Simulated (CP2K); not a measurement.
# C2H6ClNSi (SMILES CN(C)[Si]Cl): levels of theory compared

We compute a comparison of 3 runs (AM1, PM6, GFN1-xTB) of C2H6ClNSi. 

The calculation is run with CP2K 2026.2.

4 further runs of the same task are left out: 3 that didn't finish, 1 set aside as unsound or not needed.

## Step 1: The structure to begin with

C2H6ClNSi: 11 atoms, total charge 0, spin state singlet. As SMILES, `CN(C)[Si]Cl`. Geometry: relaxed at PBE0-D4/def2-TZVP. This is one conformer, not always the lowest.

Bond lengths: C1–N2 1.451 Å, N2–C3 1.444 Å, N2–Si4 1.710 Å, Si4–Cl5 2.109 Å, C1–H6 1.096 Å, C1–H7 1.094 Å, C1–H8 1.096 Å, C3–H9 1.088 Å, C3–H10 1.096 Å, C3–H11 1.096 Å. Some angles: C1–N2–C3 112.7°, C1–N2–Si4 115.8°, C3–N2–Si4 131.5°, N2–Si4–Cl5 101.6°, N2–C1–H6 111.0°, N2–C1–H7 110.3°, N2–C1–H8 111.0°, N2–C3–H9 110.6°, N2–C3–H10 110.5°, N2–C3–H11 110.5°.

## Step 2: Energy and forces at AM1 (run 1)

molecule.inp

```
&FORCE_EVAL
  METHOD QS
  &DFT
    &QS
      METHOD AM1
      EPS_DEFAULT 1.0E-10
      &SE
        &COULOMB
          CUTOFF [angstrom] 50
          RC_RANGE [angstrom] 0
        &END
        &EXCHANGE
          CUTOFF [angstrom] 50
          RC_RANGE [angstrom] 0
        &END
      &END
    &END
    &POISSON
      PERIODIC NONE
      POISSON_SOLVER ANALYTIC
    &END
    &SCF
      SCF_GUESS MOPAC
      EPS_SCF 1.0E-07
      MAX_SCF 60
      ADDED_MOS 8
      &DIAGONALIZATION
        ALGORITHM STANDARD
      &END
      &MIXING
        METHOD DIRECT_P_MIXING
        ALPHA 0.4
      &END
    &END
    &PRINT
      &MOMENTS
        PERIODIC F
        REFERENCE COM
        MAX_MOMENT 1
      &END
      &MO ON
        ENERGIES T
        OCCUPATION_NUMBERS T
        NDIGITS 6
        &EACH
          QS_SCF 0
        &END
        ADD_LAST NUMERIC
      &END
      &HIRSHFELD OFF
      &END
    &END
  &END
  &SUBSYS
    &CELL
      ABC 18.1 20.8 19.4
      PERIODIC NONE
    &END
    &COORD
      UNIT bohr
      C     -0.4200861     2.4838560    -0.9065016
      N      0.0498888    -0.2040904    -0.6383495
      C      0.1757445    -0.9956967     1.9709843
      Si     0.3503552    -1.8617582    -3.3964048
      Cl     0.9847363    -5.5584404    -2.0467624
      H      1.0839469     3.5916135    -0.0124722
      H     -0.5017223     2.9999402    -2.9062098
      H     -2.2191054     3.0126014    -0.0274010
      H      0.5417845    -3.0144911     2.0960842
      H      1.6848798     0.0187083     2.9636575
      H     -1.6062672    -0.5797680     2.9423036
    &END
    &TOPOLOGY
      &CENTER_COORDINATES
      &END
    &END
  &END
  &PRINT
    &FORCES ON
    &END
  &END
&END

&GLOBAL
  PROJECT molecule
  RUN_TYPE ENERGY_FORCE
  PRINT_LEVEL MEDIUM
&END
```

Started as:

```sh
$ OMP_NUM_THREADS=1 cp2k.psmp molecule.inp > molecule.out
```

Output:

```text
CP2K| version string:                                       CP2K version 2026.2
[...]
 GLOBAL| Method name                                                        CP2K
[...]
 GLOBAL| Run type                                                   ENERGY_FORCE
[...]
                             - Atoms:                                         11
[...]
                             - Spherical basis functions:                     26
[...]
 Number of electrons:                                                         30
[...]
     1 P_Mix/Diag. 0.40E+00    0.0     0.81199178       -29.9987471598 -3.00E+01
[...]
    24 DIIS/Diag.  0.78E-07    0.0     0.00000006       -36.9077843578  7.82E-14
  *** SCF run converged in    24 steps ***
  Core-core repulsion energy [eV]:                           2103.63986120395157
  Core Hamiltonian energy [eV]:                             -1611.03784342509402
  Two-electron integral energy [eV]:                        -2993.82781046626178
  Electronic energy [eV]:                                   -3107.95174865822491
  Total energy [eV]:                                        -1004.31188745427346
  Atomic reference energy [eV]:                              1002.85269021233273
  Heat of formation [kcal/mol]:                               -33.64989046002250
[...]
 SE_DIPOLE| Moment [Debye]          0.49584391      -2.80824850      -1.78743355
 SE_DIPOLE| Derivative [a.u.]       0.00000000       0.00000000       0.00000000
 ENERGY| Total FORCE_EVAL ( QS ) energy [hartree]            -36.907784357769742
 FORCES| Atomic forces [hartree/bohr]
 FORCES|   Atom     x               y               z               |f|
 FORCES|      1  4.84417154E-03 -2.78259707E-02  3.58686107E-03   2.84713227E-02
 FORCES|      2 -2.45366520E-04  1.19916036E-03 -1.36565745E-02   1.37113171E-02
 FORCES|      3 -1.79801586E-03  1.11475230E-02 -3.14183950E-02   3.33858604E-02
 FORCES|      4 -7.47288810E-04  3.48278713E-03  3.23884654E-02   3.25837527E-02
 FORCES|      5 -6.80294124E-04  4.12023615E-03 -5.37666256E-03   6.80791057E-03
 FORCES|      6  1.49219602E-02  9.50627769E-03  9.69727721E-03   2.01760104E-02
 FORCES|      7 -6.30829839E-04  4.21578136E-03 -2.18974822E-02   2.23085295E-02
 FORCES|      8 -1.73243403E-02  3.83662602E-03  9.55499319E-03   2.01531725E-02
 FORCES|      9  4.32407827E-03 -2.37631800E-02  8.93342628E-05   2.41535579E-02
 FORCES|     10  1.53215787E-02  1.00468065E-02  8.65918604E-03   2.02650092E-02
 FORCES|     11 -1.79856533E-02  4.03395250E-03  8.37299713E-03   2.02450877E-02
 FORCES| Sum    -4.05925293E-16 -1.32532874E-15  9.71445147E-16
 FORCES| Total atomic force                                       1.69262437E-15
[...]
```

Wall time 1.2 s (1 thread of AMD EPYC 7R43 (Zen 3), shared host); peak memory 0.18 GiB.

## Step 3: A single-point energy at PM6 (run 2)

job.inp

```
&GLOBAL
  PROJECT job
  RUN_TYPE ENERGY
  PRINT_LEVEL MEDIUM
&END GLOBAL

&FORCE_EVAL
  METHOD QUICKSTEP
  &DFT
    CHARGE 0
    MULTIPLICITY 1
    &QS
      METHOD PM6
      EPS_DEFAULT 1.0E-08
      &SE
        &COULOMB
          CUTOFF [angstrom] 50
          RC_RANGE [angstrom] 0
        &END COULOMB
        &EXCHANGE
          CUTOFF [angstrom] 50
          RC_RANGE [angstrom] 0
        &END EXCHANGE
      &END SE
    &END QS
    &POISSON
      PERIODIC NONE
      POISSON_SOLVER ANALYTIC
    &END POISSON
    # SCF settings
    &SCF
      SCF_GUESS ATOMIC
      EPS_SCF 1.0E-06
      MAX_SCF 25
      &OT ON
        MINIMIZER SD
        PRECONDITIONER FULL_ALL
      &END OT
      &OUTER_SCF
        EPS_SCF 1.0E-06
        MAX_SCF 2
      &END OUTER_SCF
    &END SCF
    # extra output
    &PRINT
      &MOMENTS
        PERIODIC F
        REFERENCE COM
        MAX_MOMENT 1
      &END MOMENTS
      &MO_CUBES
        NLUMO 5
        NHOMO -1
        WRITE_CUBE F
      &END MO_CUBES
      &HIRSHFELD OFF
      &END HIRSHFELD
    &END PRINT
  &END DFT
  &SUBSYS
    &CELL
      ABC [angstrom] 12.1 14.8 13.4
      PERIODIC NONE
    &END CELL
    &COORD
      C     -0.222300     1.314400    -0.479700
      N      0.026400    -0.108000    -0.337800
      C      0.093000    -0.526900     1.043000
      Si     0.185400    -0.985200    -1.797300
      Cl     0.521100    -2.941400    -1.083100
      H      0.573600     1.900600    -0.006600
      H     -0.265500     1.587500    -1.537900
      H     -1.174300     1.594200    -0.014500
      H      0.286700    -1.595200     1.109200
      H      0.891600     0.009900     1.568300
      H     -0.850000    -0.306800     1.557000
    &END COORD
    &TOPOLOGY
      &CENTER_COORDINATES
      &END CENTER_COORDINATES
    &END TOPOLOGY
  &END SUBSYS
&END FORCE_EVAL
```

Started as:

```sh
$ OMP_NUM_THREADS=1 cp2k.psmp -i job.inp -o job.out
```

Output:

```text
CP2K| version string:                                       CP2K version 2026.2
[...]
 GLOBAL| Method name                                                        CP2K
[...]
 GLOBAL| Run type                                                         ENERGY
[...]
                             - Atoms:                                         11
[...]
                             - Spherical basis functions:                     36
[...]
 Number of electrons:                                                         30
[...]
     1 OT SD       0.15E+00    0.0     0.31659672       -24.0670422904 -2.41E+01
[...]
    12 OT SD       0.34E+00    0.0     0.00000069       -30.6346786432 -1.95E-10
  *** SCF run converged in    12 steps ***
  Core-core repulsion energy [eV]:                           2046.99400824579880
  Core Hamiltonian energy [eV]:                             -1322.81062223819822
  Two-electron integral energy [eV]:                        -3115.59077178214739
  Electronic energy [eV]:                                   -2880.60600812927214
  Total energy [eV]:                                         -833.61199988347312
  Atomic reference energy [eV]:                               833.40862021233283
  Heat of formation [kcal/mol]:                                -4.69004700595671
[...]
 SE_DIPOLE| Moment [Debye]          0.54850264      -3.12183927      -1.00689112
 SE_DIPOLE| Derivative [a.u.]       0.00000000       0.00000000       0.00000000
 *** WARNING in qs_scf_post_se.F:140 :: Printing of MO cube files not ***
 *** implemented for Semi-Empirical method.                           ***
 ENERGY| Total FORCE_EVAL ( QS ) energy [hartree]            -30.634678643240818
[...]
```

It took 1.8 s on 1 thread of AMD EPYC 7R43 (Zen 3), shared host; peak memory 0.18 GiB.

## Step 4: Energy and gradient at GFN1-xTB (run 3)

mol.inp

```
&FORCE_EVAL
  METHOD QS
  &DFT
    CHARGE 0
    MULTIPLICITY 1
    &QS
      METHOD XTB
      EPS_DEFAULT 1.0E-10
      &XTB
        GFN_TYPE TBLITE
        &TBLITE
          METHOD GFN1
        &END TBLITE
        CHECK_ATOMIC_CHARGES F
      &END XTB
    &END QS
    &POISSON
      PERIODIC NONE
      POISSON_SOLVER ANALYTIC
    &END POISSON
    &SCF
      SCF_GUESS ATOMIC
      EPS_SCF 1.0E-07
      MAX_SCF 150
      ADDED_MOS 8
      &DIAGONALIZATION
        ALGORITHM STANDARD
      &END DIAGONALIZATION
      &MIXING
        METHOD DIRECT_P_MIXING
        ALPHA 0.4
      &END MIXING
    &END SCF
    &PRINT
      &MOMENTS
        PERIODIC F
        REFERENCE COM
        MAX_MOMENT 1
      &END MOMENTS
      &MO ON
        ENERGIES T
        OCCUPATION_NUMBERS T
        NDIGITS 6
        &EACH
          QS_SCF 0
        &END EACH
        ADD_LAST NUMERIC
      &END MO
      &HIRSHFELD OFF
      &END HIRSHFELD
    &END PRINT
  &END DFT
  &SUBSYS
    &CELL
      ABC [angstrom] 18.1 20.8 19.4
      PERIODIC NONE
    &END CELL
    &COORD
      C     -0.222300     1.314400    -0.479700
      N      0.026400    -0.108000    -0.337800
      C      0.093000    -0.526900     1.043000
      Si     0.185400    -0.985200    -1.797300
      Cl     0.521100    -2.941400    -1.083100
      H      0.573600     1.900600    -0.006600
      H     -0.265500     1.587500    -1.537900
      H     -1.174300     1.594200    -0.014500
      H      0.286700    -1.595200     1.109200
      H      0.891600     0.009900     1.568300
      H     -0.850000    -0.306800     1.557000
    &END COORD
    &TOPOLOGY
      &CENTER_COORDINATES
      &END CENTER_COORDINATES
    &END TOPOLOGY
  &END SUBSYS
  &PRINT
    &FORCES ON
    &END FORCES
  &END PRINT
&END FORCE_EVAL
&GLOBAL
  PROJECT mol
  RUN_TYPE ENERGY_FORCE
  PRINT_LEVEL MEDIUM
&END GLOBAL
```

Started as:

```sh
$ OMP_NUM_THREADS=1 cp2k.psmp -i mol.inp -o mol.out
```

Output:

```text
CP2K| version string:                                       CP2K version 2026.2
[...]
 GLOBAL| Method name                                                        CP2K
[...]
 GLOBAL| Run type                                                   ENERGY_FORCE
[...]
                             - Atoms:                                         11
[...]
                             - Spherical basis functions:                     42
[...]
 Number of electrons:                                                         30
[...]
  *** SCF run converged in    13 steps ***
[...]
  Fermi energy:                                                -0.26382498854898
[...]
 TB_DIPOLE| Moment [Debye]         -0.36859227       2.13890776      -0.61472424
 TB_DIPOLE| Derivative [a.u.]       0.00000000       0.00000000       0.00000000
[...]
 ENERGY| Total FORCE_EVAL ( QS ) energy [hartree]            -16.792997718837391
 FORCES| Atomic forces [hartree/bohr]
 FORCES|   Atom     x               y               z               |f|
 FORCES|      1 -2.55391563E-03  1.42608852E-02  5.74376064E-03   1.55848041E-02
 FORCES|      2  6.59942703E-04 -3.78673013E-03 -5.65768567E-03   6.83990180E-03
 FORCES|      3 -7.51779471E-04  3.90212930E-03  1.51465683E-02   1.56591927E-02
 FORCES|      4  3.42826736E-03 -1.94558567E-02 -9.12707919E-03   2.17620530E-02
 FORCES|      5 -1.45741800E-03  8.60009347E-03 -5.06448391E-03   1.00863607E-02
 FORCES|      6  2.08706173E-04 -1.99101021E-05  1.03353770E-04   2.33744905E-04
 FORCES|      7  3.19791473E-04 -1.75712713E-03 -6.87091268E-04   1.91359785E-03
 FORCES|      8 -1.65904052E-04 -9.75472314E-05  9.95905013E-05   2.16697680E-04
 FORCES|      9  1.19565471E-04 -6.04669440E-04 -7.92775075E-04   1.00419787E-03
 FORCES|     10  4.94468344E-04 -4.73480640E-04  1.34557838E-04   6.97702423E-04
 FORCES|     11 -3.01724374E-04 -5.67786602E-04  1.01284082E-04   6.50905284E-04
 FORCES| Sum    -6.70036943E-17 -8.38088279E-17  1.82010440E-16
 FORCES| Total atomic force                                       2.11284677E-16
[...]
```

It took 1.2 s on 1 thread of AMD EPYC 7R43 (Zen 3), shared host; peak memory 0.18 GiB.

## Step 5: The series

```tsv
run	level	task	SCF convergence threshold	energy (Eh)	dipole moment (D)	HOMO energy (eV)	LUMO energy (eV)	wall time
1	AM1	gradient	1e-07	-36.907784	3.37	-8.00	-0.54	1.2 s
2	PM6	energy	1e-06	-30.634679	3.33	–	–	1.8 s
3	GFN1-xTB	gradient	1e-07	-16.792998	2.26	-10.18	-6.28	1.2 s
```

## Step 6: Outcome

| quantity | value |
| --- | --- |
| run 3: total energy | -16.79300 Eh |
| run 3: dipole moment (from atomic charges alone) | 2.26 D |
| run 3: HOMO energy | -10.18 eV |
| run 3: LUMO energy | -6.28 eV |
| run 3: HOMO–LUMO gap | 3.90 eV |
| run 3: largest force on an atom | 1.119 eV/Å |

The dipole moment (its size) runs from 2.26 D (GFN1-xTB) to 3.37 D (AM1). Some of these are taken from atomic charges alone. Force-field and semi-empirical energies have zeros of their own, so their totals don't compare. All runs together took 4.2 s, the longest 1.8 s.
